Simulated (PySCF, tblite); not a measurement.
# C9H5FOS: excited states

What do calculations give for the excited states of C9H5FOS (`Fc1cccc2ccc(=S)oc12`)?

Computed with tblite 0.8.0 and PySCF 2.14.0 and routines of our own; the level stands in each step. Atoms count from 0.

## Step 1: The starting structure

17 atoms, charge 0, multiplicity 1; geometry from: force field or distance geometry start.

## Step 2: Geometry optimisation with GFN2-xTB

The job: settings as JSON, then the geometry in Å.

```
{"job": {"kind": "relax", "xc": "GFN2-xTB", "basis": "xTB"}, "charge": 0, "multiplicity": 1}
F     -1.414500    -2.498200    -1.045900
C     -1.302300    -1.260500    -0.538800
C     -2.432100    -0.540800    -0.217200
C     -2.319400     0.752900     0.308800
C     -1.052100     1.292400     0.551700
C      0.093900     0.560300     0.230800
C      1.435000     1.096700     0.449600
C      2.510000     0.359200     0.144600
C      2.371000    -1.000600    -0.425500
S      3.614800    -2.012200    -0.850900
O      1.088900    -1.493600    -0.632300
C     -0.042200    -0.721100    -0.301200
H     -3.424200    -0.971800    -0.390800
H     -3.206200     1.318200     0.557800
H     -0.977800     2.303500     0.966000
H      1.541400     2.089900     0.883000
H      3.508700     0.737500     0.300300
```

Run with:

```sh
$ OMP_NUM_THREADS=1 python excited_run.py task.json out
```

The driver reads the jobs from task.json and runs them one after another.

Output:

```text
step      E/eV     max force
  0    -920.84208    2.108
  1    -920.96816    0.702
  2    -921.00272    0.527
  3    -921.02441    0.336
  4    -921.03333    0.225
  5    -921.03698    0.159
  6    -921.03960    0.167
  7    -921.04216    0.157
  8    -921.04396    0.096
  9    -921.04491    0.064
 10    -921.04530    0.036
 11    -921.04545    0.025
 12    -921.04553    0.022
 13    -921.04559    0.019
 14    -921.04564    0.017
 15    -921.04568    0.016
 16    -921.04570    0.014
 17    -921.04573    0.012
 18    -921.04575    0.011
 19    -921.04576    0.007
```

Along the way:

```
step  energy from step 0 (eV)  largest force (eV/Å)
   0                   0.0000                2.1082
   1                  -0.1261                0.7025
   2                  -0.1606                0.5269
   3                  -0.1823                0.3362
   4                  -0.1912                0.2247
   5                  -0.1949                0.1595
   6                  -0.1975                0.1672
   7                  -0.2001                0.1570
   8                  -0.2019                0.0958
   9                  -0.2028                0.0644
  10                  -0.2032                0.0355
  11                  -0.2034                0.0250
  12                  -0.2034                0.0218
  13                  -0.2035                0.0191
  14                  -0.2036                0.0166
  15                  -0.2036                0.0164
  16                  -0.2036                0.0139
  17                  -0.2037                0.0124
  18                  -0.2037                0.0112
  19                  -0.2037                0.0073
```

Distances of close pairs at the start and the end, largest changes first:

```
   bond  before (Å)  after (Å)  change (Å)
O10–C11       1.409      1.350      -0.059
  C7–C8       1.481      1.431      -0.050
 C8–O10       1.389      1.352      -0.037
  C5–C6       1.461      1.436      -0.025
  C3–C4       1.399      1.378      -0.021
  C8–S9       1.659      1.639      -0.020
 C2–H12       1.096      1.078      -0.017
 C4–H14       1.095      1.079      -0.016
```

The end geometry stands in the next job.

## Step 3: Harmonic vibrations with GFN2-xTB

The job: settings as JSON, then the geometry in Å.

```
{"job": {"kind": "ir", "xc": "GFN2-xTB", "basis": "xTB"}, "charge": 0, "multiplicity": 1}
F     -1.395041    -2.482262    -1.039959
C     -1.282897    -1.249473    -0.523095
C     -2.421281    -0.532532    -0.218229
C     -2.307094     0.745363     0.316736
C     -1.064317     1.294605     0.544072
C      0.096124     0.577691     0.240602
C      1.421679     1.087710     0.453150
C      2.489519     0.327539     0.131287
C      2.322369    -0.982973    -0.419453
S      3.583496    -1.947877    -0.825352
O      1.072651    -1.458592    -0.617526
C     -0.009468    -0.715295    -0.302396
H     -3.385022    -0.979733    -0.402082
H     -3.198916     1.303802     0.553049
H     -0.968320     2.285970     0.959010
H      1.534739     2.076856     0.870063
H      3.504781     0.661233     0.270212
```

Output:

```text
mode    cm-1     km/mol
  1      66.6      0.79
  2     134.8      0.19
  3     168.0      0.74
  4     186.0      3.15
  5     271.3      0.10
  6     298.1      5.62
  7     345.8      1.03
  8     363.2      0.11
  9     470.3      3.02
 10     487.2      0.23
 11     490.6      2.61
 12     516.2      0.71
 13     522.9      0.54
 14     606.4      6.73
 15     645.5      1.55
 16     693.7      6.20
 17     712.8     15.19
 18     792.9      9.37
 19     831.1      3.65
 20     833.2     50.65
 21     884.1      8.93
 22     890.3      0.13
 23     917.4      0.36
 24     922.2      0.05
 25    1035.6     89.67
 26    1091.8     16.22
 27    1122.2     60.22
 28    1176.0     10.08
 29    1181.0     26.40
 30    1196.6    133.16
 31    1218.7     36.49
 32    1229.7     50.10
 33    1261.6     46.80
 34    1341.4     27.27
 35    1368.5     31.56
 36    1428.4     63.11
 37    1463.9     21.85
 38    1546.5     96.78
 39    1578.6     12.30
 40    1592.3     10.78
 41    3090.3     10.08
 42    3098.2      5.73
 43    3108.1     17.53
 44    3118.4      5.79
 45    3121.5      1.32
```

The strongest bands and the atoms that carry them (share of the mass-weighted mode):

```
cm⁻¹  km/mol                                   atoms
 833    50.6   H15 25 %, H16 24 %, C6 11 %, H12 11 %
1036    89.7    C11 17 %, H16 12 %, C6 12 %, F0 12 %
1122    60.2  H15 20 %, H12 15 %, H14 13 %, H16 13 %
1197   133.2   C8 25 %, O10 18 %, C11 12 %, H14 11 %
1230    50.1    C8 18 %, H13 15 %, C11 14 %, C5 14 %
1262    46.8                        C1 18 %, C5 16 %
1428    63.1              C5 29 %, C11 23 %, C1 18 %
1546    96.8     C6 16 %, C2 16 %, C3 15 %, C11 15 %
```

## Step 4: Excited states: TDA B3LYP/def2-SVP

Settings changed since step 3:

```diff
@@ -1,2 +1,2 @@
-{"job": {"kind": "ir", "xc": "GFN2-xTB", "basis": "xTB"}, "charge": 0, "multiplicity": 1}
+{"job": {"kind": "states", "xc": "B3LYP", "basis": "def2-SVP", "tda": true, "soc": true, "nstates": 6, "ntriplets": 6, "nquad": 4}, "charge": 0, "multiplicity": 1}
 F     -1.395041    -2.482262    -1.039959
```

With the program's defaults for keys left out, this is: TDA B3LYP/def2-SVP excited states, vertical, gas phase, spin-orbit mean-field couplings.

Output:

```text
coarse grid: 16672 points
cycle   1  E = -918.4491016301  dE =  2.390e+00  |g| = 7.485e-01  |ddm| = 5.751e+00
cycle   2  E = -918.1824089779  dE =  2.667e-01  |g| = 1.276e+00  |ddm| = 2.655e+00
cycle   3  E = -918.5549830354  dE = -3.726e-01  |g| = 2.783e-01  |ddm| = 1.993e+00
cycle   4  E = -918.5748247528  dE = -1.984e-02  |g| = 1.075e-01  |ddm| = 5.058e-01
cycle   5  E = -918.5774653893  dE = -2.641e-03  |g| = 2.911e-02  |ddm| = 1.434e-01
cycle   6  E = -918.5776548719  dE = -1.895e-04  |g| = 6.604e-03  |ddm| = 4.202e-02
cycle   7  E = -918.5776645870  dE = -9.715e-06  |g| = 2.156e-03  |ddm| = 1.049e-02
final grid: 162296 points
cycle   8  E = -918.7113214404  dE = -3.630e-05  |g| = 7.397e-03  |ddm| = 5.078e-02
cycle   9  E = -918.7112893381  dE =  3.210e-05  |g| = 1.292e-02  |ddm| = 2.637e-02
cycle  10  E = -918.7113350253  dE = -4.569e-05  |g| = 1.691e-03  |ddm| = 1.960e-02
cycle  11  E = -918.7113358582  dE = -8.329e-07  |g| = 4.695e-04  |ddm| = 2.684e-03
cycle  12  E = -918.7113359046  dE = -4.638e-08  |g| = 1.639e-04  |ddm| = 7.193e-04
cycle  13  E = -918.7113359099  dE = -5.392e-09  |g| = 7.396e-05  |ddm| = 2.854e-04
cycle  14  E = -918.7113359113  dE = -1.353e-09  |g| = 2.087e-05  |ddm| = 1.086e-04
cycle  15  E = -918.7113359114  dE = -1.166e-10  |g| = 5.966e-06  |ddm| = 3.206e-05
converged SCF energy = -918.7113359114

Singlet excitations
state   eV       nm        f     d(h-e)  d(exc)  Lambda  PR(NTO)  |dmu|/D   mu/D   main configurations
  1   2.3594   525.5   0.00002   2.302   3.596   0.380   1.001    4.305    1.990   H->L 0.97
  2   3.7632   329.5   0.21336   1.711   3.968   0.768   1.079    2.704    3.035   H-1->L 0.78, H-1->L+1 0.13
  3   3.8920   318.6   0.00000   3.515   4.552   0.277   1.000    6.811    3.310   H->L+1 0.95
  4   4.2054   294.8   0.02267   1.795   4.128   0.642   1.396    4.186    8.820   H-2->L 0.80, H-1->L+1 0.13
  5   4.7445   261.3   0.00003   4.776   5.367   0.179   1.000                     H->L+2 0.97
  6   4.8405   256.1   0.27849   0.049   4.229   0.706   1.658                     H-1->L+1 0.42, H-3->L 0.20, H-2->L+1 0.17

Triplet excitations (Tamm-Dancoff)
state   eV     d(h-e)  d(exc)  Lambda  PR(NTO)   main configurations
  1   2.0282   2.101   3.434   0.376   1.001   H->L 0.94
  2   2.1557   0.793   3.374   0.786   1.034   H-1->L 0.95
  3   3.3738   1.026   3.478   0.654   1.386   H-2->L 0.75, H-1->L+1 0.13
  4   3.6355   0.745   3.608   0.715   1.514   H-1->L+1 0.69, H-2->L 0.17
  5   3.7960   3.575   4.573   0.280   1.001   H->L+1 0.91
  6   4.3476   0.780   3.289   0.684   1.661   H-1->L+2 0.41, H-2->L+1 0.24, H-2->L+2 0.14
S1 - T1 = 0.3312 eV

Spin-orbit couplings |<S|Hso|T>| (cm-1)
             T1       T2       T3       T4       T5       T6
S0      132.749    0.349    0.081    0.073   57.524    0.258
S1        0.663  124.523   17.299   17.884    0.669   19.266
S2       96.105    0.142    0.131    0.240   72.292    0.051
S3        0.572    4.343   39.526   93.875    0.454   10.435
S4        9.713    0.023    0.011    0.035   39.784    0.023
S5        0.213    3.569    1.925    2.085    0.289   66.904
S6       20.421    0.071    0.024    0.037   80.623    0.158
T1 sublevels (cm-1): 0.000 0.002 15.444   radiative rates (1/s): 0.00158 18.6 1.45e+04
```

Wall time 44 s (1 thread of Arm Neoverse V1, shared host); peak memory 0.85 GiB.

In short:

```
  quantity    value
S1 less T1  0.33 eV
```

## Step 5: What came out

| quantity | value |
| --- | --- |
| strongest single infrared mode (GFN2-xTB) | 1197 cm⁻¹, 133 km/mol |
| zero-point energy (GFN2-xTB) | 70.6 kcal/mol |
| S1 less T1 (step 4, TDA B3LYP/def2-SVP) | 0.33 eV |

**Reading.** All 45 modes are real, so the xTB geometry is a minimum. The strongest single mode, at 1197 cm⁻¹, is spread over many atoms; the largest shares are those of C8, O10. Unscaled tight-binding wavenumbers are off by several per cent, some by more. Its intensities can rank the bands wrongly. In step 4, the number of triplets below S1 is 2, and the largest singlet-triplet spin-orbit coupling is S0–T1, 132.75 cm⁻¹.
